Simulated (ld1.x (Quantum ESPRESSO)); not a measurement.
# Pseudopotential generation for At: PAW, PBEsol

Task: generate the file, and judge it by its errors in other configurations, its logarithmic derivatives, its ghosts and its cutoff.

Program: ld1.x (Quantum ESPRESSO) 7.5. Reference atom: PBEsol, scalar-relativistic, spherical and spin-unpolarised. All values are calculated.

## (1) Starting point

Typed settings, in words:

```
element                 : astatine (At, Z = 85)
type                    : PAW
frozen core             : [Kr] 4d10 4f14
valence charge          : 25
reference configuration : 5s2 5p6 5d10 6s2 6p5
partial waves           : 5s (bound): rcut 1.30, rcutus 1.35 bohr; 6s (bound): rcut 1.30, rcutus 1.35 bohr; 5p (bound): rcut 1.20, rcutus 1.65 bohr; 6p (bound): rcut 1.20, rcutus 1.65 bohr; 5d (bound): rcut 1.50, rcutus 1.85 bohr; 5d channel at -2.45 Ry: rcut 1.50, rcutus 1.85 bohr
local potential         : all-electron potential smoothed inside 1.00 bohr (lloc = -1)
core correction         : not asked for
augmentation charge     : BESSEL, radius 1.35 bohr
```

An earlier all-electron run gives the scale for the radii.

All-electron outer shells of the reference configuration (PBEsol, scalar-relativistic, ld1.x):

```csv
shell,level (eV),outermost node (bohr),outermost maximum (bohr)
4d,-488.49,0.18,0.37
4f,-194.53,–,0.33
5s,-186.52,0.43,0.74
5p,-116.78,0.46,0.81
5d,-39.60,0.49,0.97
6s,-19.43,0.93,1.70
6p,-6.69,1.07,2.16
```

## (2) Generation

Contents of At.in:

```
 &input
   title='At', zed=85., rel=1, dft='PBESOL', iswitch=3,
   config='[Xe] 4f14 5d10 6s2 6p5',
   nld=3, rlderiv=2.00, eminld=-16.0, emaxld=5.0, deld=0.04
 /
 &inputp
   pseudotype=3, lpaw=.true., tm=.true., lloc=-1, rcloc=1.00,
   nlcc=.false.,
   which_augfun='BESSEL', rmatch_augfun=1.35,
   file_pseudopw='At.UPF', file_wfcaegen='ae.wfc', file_wfcncgen='nc.wfc', file_beta='beta', file_chi='chi', file_wfcusgen='us.wfc'
 /
6
5S  1  0   2.00   0.00  1.30  1.35  0.0
6S  2  0   2.00   0.00  1.30  1.35  0.0
5P  2  1   6.00   0.00  1.20  1.65  0.0
6P  3  1   5.00   0.00  1.20  1.65  0.0
5D  3  2  10.00   0.00  1.50  1.85  0.0
5D  3  2   0.00  -2.45  1.50  1.85  0.0
 &test
   configts(1)='5s2 5p6 5d10 6s2 6p5'
 /
```

Launch:

```console
$ ld1.x < At.in > At.out
```

What the program wrote to At.out (without the banner and most projector matrices):

```text
     Program LD1 v.7.5
     --------------------------- All-electron run ----------------------------

     At
     scalar relativistic calculation

     atomic number is 85.00
     dft =PBESOL   lsd =0 sic =0 latt =0  beta=0.20 tr2=1.0E-14
     Exchange-correlation= PBESOL
                           (   1   4  10   8   0   0   0)
     mesh =1285 r(mesh) = 100.21809 a.u. xmin = -7.00 dx = 0.01250
     1 Ry =  13.60569312 eV, c = 137.03599908

     n l     nl                  e(Ry)          e(Ha)          e(eV)
     1 0     1S 1( 2.00)     -7049.4427     -3524.7214    -95912.5543
     2 0     2S 1( 2.00)     -1278.0013      -639.0006    -17388.0934
     2 1     2P 1( 6.00)     -1086.6830      -543.3415    -14785.0760
     3 0     3S 1( 2.00)      -311.8023      -155.9012     -4242.2871
     3 1     3P 1( 6.00)      -257.5486      -128.7743     -3504.1267
     4 0     4S 1( 2.00)       -73.4093       -36.7046      -998.7842
     4 1     4P 1( 6.00)       -55.6473       -27.8237      -757.1203
     3 2     3D 1(10.00)      -204.8245      -102.4123     -2786.7799
     5 0     5S 1( 2.00)       -13.7091        -6.8546      -186.5224
     5 1     5P 1( 6.00)        -8.5830        -4.2915      -116.7780
     4 2     4D 1(10.00)       -35.9031       -17.9515      -488.4862
     4 3     4F 1(14.00)       -14.2974        -7.1487      -194.5256
     5 2     5D 1(10.00)        -2.9104        -1.4552       -39.5984
     6 0     6S 1( 2.00)        -1.4284        -0.7142       -19.4349
     6 1     6P 1( 5.00)        -0.4919        -0.2459        -6.6926

     final scf error:  9.3E-16 reached in  26 iterations

     Etot =  -45723.986014 Ry,  -22861.993007 Ha, -622106.522073 eV

     Ekin =   52269.747778 Ry,   26134.873889 Ha,  711166.147889 eV
     Encl = -114619.253969 Ry,  -57309.626984 Ha,-1559474.395487 eV
     Eh   =   17435.968351 Ry,    8717.984175 Ha,  237228.434682 eV
     Exc  =    -810.448175 Ry,    -405.224087 Ha,  -11026.709157 eV

     normalization and overlap integrals

     s(1S/1S) =  1.000000  <r> =   0.0153  <r2> =    0.0003  r(max) =   0.0093
     s(2S/2S) =  1.000000  <r> =   0.0643  <r2> =    0.0049  r(max) =   0.0541
     s(2P/2P) =  1.000000  <r> =   0.0588  <r2> =    0.0042  r(max) =   0.0454
     s(3S/3S) =  1.000000  <r> =   0.1659  <r2> =    0.0315  r(max) =   0.1526
     s(3P/3P) =  1.000000  <r> =   0.1685  <r2> =    0.0330  r(max) =   0.1545
     s(4S/4S) =  1.000000  <r> =   0.3633  <r2> =    0.1489  r(max) =   0.3438
     s(4P/4P) =  1.000000  <r> =   0.3886  <r2> =    0.1714  r(max) =   0.3614
     s(3D/3D) =  1.000000  <r> =   0.1528  <r2> =    0.0273  r(max) =   0.1249
     s(5S/5S) =  1.000000  <r> =   0.7883  <r2> =    0.6953  r(max) =   0.7370
     s(5P/5P) =  1.000000  <r> =   0.8950  <r2> =    0.9012  r(max) =   0.8145
     s(4D/4D) =  1.000000  <r> =   0.4065  <r2> =    0.1905  r(max) =   0.3706
     s(4F/4F) =  1.000000  <r> =   0.4178  <r2> =    0.2072  r(max) =   0.3270
     s(5D/5D) =  1.000000  <r> =   1.1231  <r2> =    1.4490  r(max) =   0.9703
     s(6S/6S) =  1.000000  <r> =   1.9516  <r2> =    4.2950  r(max) =   1.7029
     s(6P/6P) =  1.000000  <r> =   2.6279  <r2> =    7.9396  r(max) =   2.1594

     ------------------------ End of All-electron run ------------------------

     --------------------- Generating PAW atomic setup --------------------

      Generating local potential from pseudized AE potential:
      Matching radius rcloc =   1.0000

      Local pseudo, rcloc= 1.007 Estimated cut-off energy=    24.58 Ry

      Computing core charge for PAW:

       r > 0.63 : true rho core
       r < 0.63 : rho core = a sin(br)/r    a=  84.56  b=   4.30

      Integrated core pseudo-charge :  15.96
      Wfc-us  5S rcutus= 1.360  Estimated cut-off energy=    31.06 Ry
      Wfc-us  6S rcutus= 1.360  Estimated cut-off energy=    62.97 Ry
      Wfc-us  5P rcutus= 1.661  Estimated cut-off energy=    32.53 Ry
      Wfc-us  6P rcutus= 1.661  Estimated cut-off energy=    24.79 Ry
      Wfc-us  5D rcutus= 1.836  Estimated cut-off energy=    36.28 Ry
      Wfc-us  5D rcutus= 1.836  Estimated cut-off energy=    43.43 Ry

     Required augmentation: BESSEL   radius:    1.350000
     Suggested rho cutoff for augmentation:  53.69 Ry

     Estimated PAW energy =-1284.643060 Ryd

     The PAW screened D coefficients
    39.18481    28.22769     0.00000     0.00000     0.00000     0.00000
    28.22769    19.20552     0.00000     0.00000     0.00000     0.00000
     0.00000     0.00000     0.23636    -1.11214     0.00000     0.00000
     0.00000     0.00000    -1.11214     0.25532     0.00000     0.00000
     0.00000     0.00000     0.00000     0.00000    -0.83946    -0.32884
     0.00000     0.00000     0.00000     0.00000    -0.32884    -0.11235

     The PAW descreened D coefficients (US)
    23.31980    13.70368     0.00000     0.00000     0.00000     0.00000
    13.70368     8.06948     0.00000     0.00000     0.00000     0.00000
     0.00000     0.00000    14.06074     5.68022     0.00000     0.00000
     0.00000     0.00000     5.68022     1.36812     0.00000     0.00000
     0.00000     0.00000     0.00000     0.00000    14.28309     7.62751
     0.00000     0.00000     0.00000     0.00000     7.62751     4.06728

     ------------------- End of pseudopotential generation -------------------

     [... the all-electron block is printed once more ...]


     Computing logarithmic derivative in   1.99096
     Computing logarithmic derivative in   1.99096
     Computing the partial wave expansion
     R is outside the sphere for l=    0 j= 0.00
     R is outside the sphere for l=    0 j= 0.00
     R is outside the sphere for l=    1 j= 0.00
     R is outside the sphere for l=    1 j= 0.00
     R is outside the sphere for l=    2 j= 0.00
     R is outside the sphere for l=    2 j= 0.00

     ---------------------- Testing the pseudopotential ----------------------

     At
     scalar relativistic calculation

     atomic number is 85.00   valence charge is 25.00
     dft = SLA  PW   PSX  PSC   lsd =0 sic =0 latt =0  beta=0.20 tr2=1.0E-14
     mesh =1285 r(mesh) = 100.21809 xmin = -7.00 dx = 0.01250

     n l     nl             e AE (Ry)        e PS (Ry)    De AE-PS (Ry)
     1 0     5S   1( 2.00)      -13.70915      -13.70811       -0.00104
     2 1     5P   1( 6.00)       -8.58303       -8.58237       -0.00066
     3 2     5D   1(10.00)       -2.91043       -2.91002       -0.00041
     2 0     6S   1( 2.00)       -1.42844       -1.42814       -0.00031
     3 1     6P   1( 5.00)       -0.49190       -0.49186       -0.00004

     eps = 4.6E-15  iter = 26

     Etot =  -45723.986014 Ry,  -22861.993007 Ha, -622106.522073 eV
     Etotps = -1284.642843 Ry,    -642.321422 Ha,  -17478.456296 eV

     Ekin =     825.106154 Ry,     412.553077 Ha,   11226.141123 eV
     Encl =   -1725.721474 Ry,    -862.860737 Ha,  -23479.636790 eV
     Ehrt =     426.424457 Ry,     213.212229 Ha,    5801.800304 eV
     Ecxc =    -810.451980 Ry,    -405.225990 Ha,  -11026.760935 eV

     ---------------------- End of pseudopotential test ----------------------
```

Run time: 3.6 s. Hardware: 1 thread of Neoverse-V2, shared host. (Generation and the later configuration tests together.)

All-electron and pseudo partial waves u(r) = r·R(r), from the program's wave files:

| r (bohr) | 5s AE | 5s PS | 5d AE | 5d PS |
| --- | --- | --- | --- | --- |
| 0.093 | 0.3514 | 0.4006 | 0.3891 | 0.0016 |
| 0.185 | 0.0043 | 0.7689 | -0.0788 | 0.0127 |
| 0.278 | -0.7719 | 1.0873 | -0.5351 | 0.0412 |
| 0.370 | -0.4474 | 1.3297 | -0.4768 | 0.0917 |
| 0.463 | 0.3129 | 1.4890 | -0.1210 | 0.1664 |
| 0.555 | 0.9376 | 1.5580 | 0.2879 | 0.2612 |
| 0.648 | 1.2791 | 1.5432 | 0.6356 | 0.3717 |
| 0.740 | 1.3670 | 1.4568 | 0.8759 | 0.4867 |
| 0.833 | 1.2919 | 1.3146 | 1.0168 | 0.5981 |
| 0.925 | 1.1343 | 1.1402 | 1.0741 | 0.6934 |
| 1.018 | 0.9466 | 0.9506 | 1.0715 | 0.7661 |
| 1.110 | 0.7648 | 0.7682 | 1.0290 | 0.8089 |
| 1.203 | 0.6012 | 0.6028 | 0.9614 | 0.8206 |
| 1.295 | 0.4651 | 0.4653 | 0.8817 | 0.8025 |
| 1.388 | 0.3538 | 0.3538 | 0.7962 | 0.7591 |
| 1.480 | 0.2669 | 0.2669 | 0.7119 | 0.6985 |
| 1.573 | 0.1990 | 0.1990 | 0.6305 | 0.6276 |
| 1.665 | 0.1478 | 0.1478 | 0.5555 | 0.5554 |
| 1.758 | 0.1088 | 0.1088 | 0.4861 | 0.4862 |
| 1.850 | 0.0800 | 0.0800 | 0.4243 | 0.4243 |
| 1.943 | 0.0584 | 0.0584 | 0.3685 | 0.3685 |
| 2.035 | 0.0426 | 0.0426 | 0.3196 | 0.3196 |
| 2.128 | 0.0309 | 0.0309 | 0.2762 | 0.2762 |
| 2.220 | 0.0224 | 0.0224 | 0.2386 | 0.2386 |
| 2.313 | 0.0162 | 0.0162 | 0.2054 | 0.2054 |
| 2.405 | 0.0117 | 0.0117 | 0.1769 | 0.1769 |

(Part 1 of 2 ends here.)
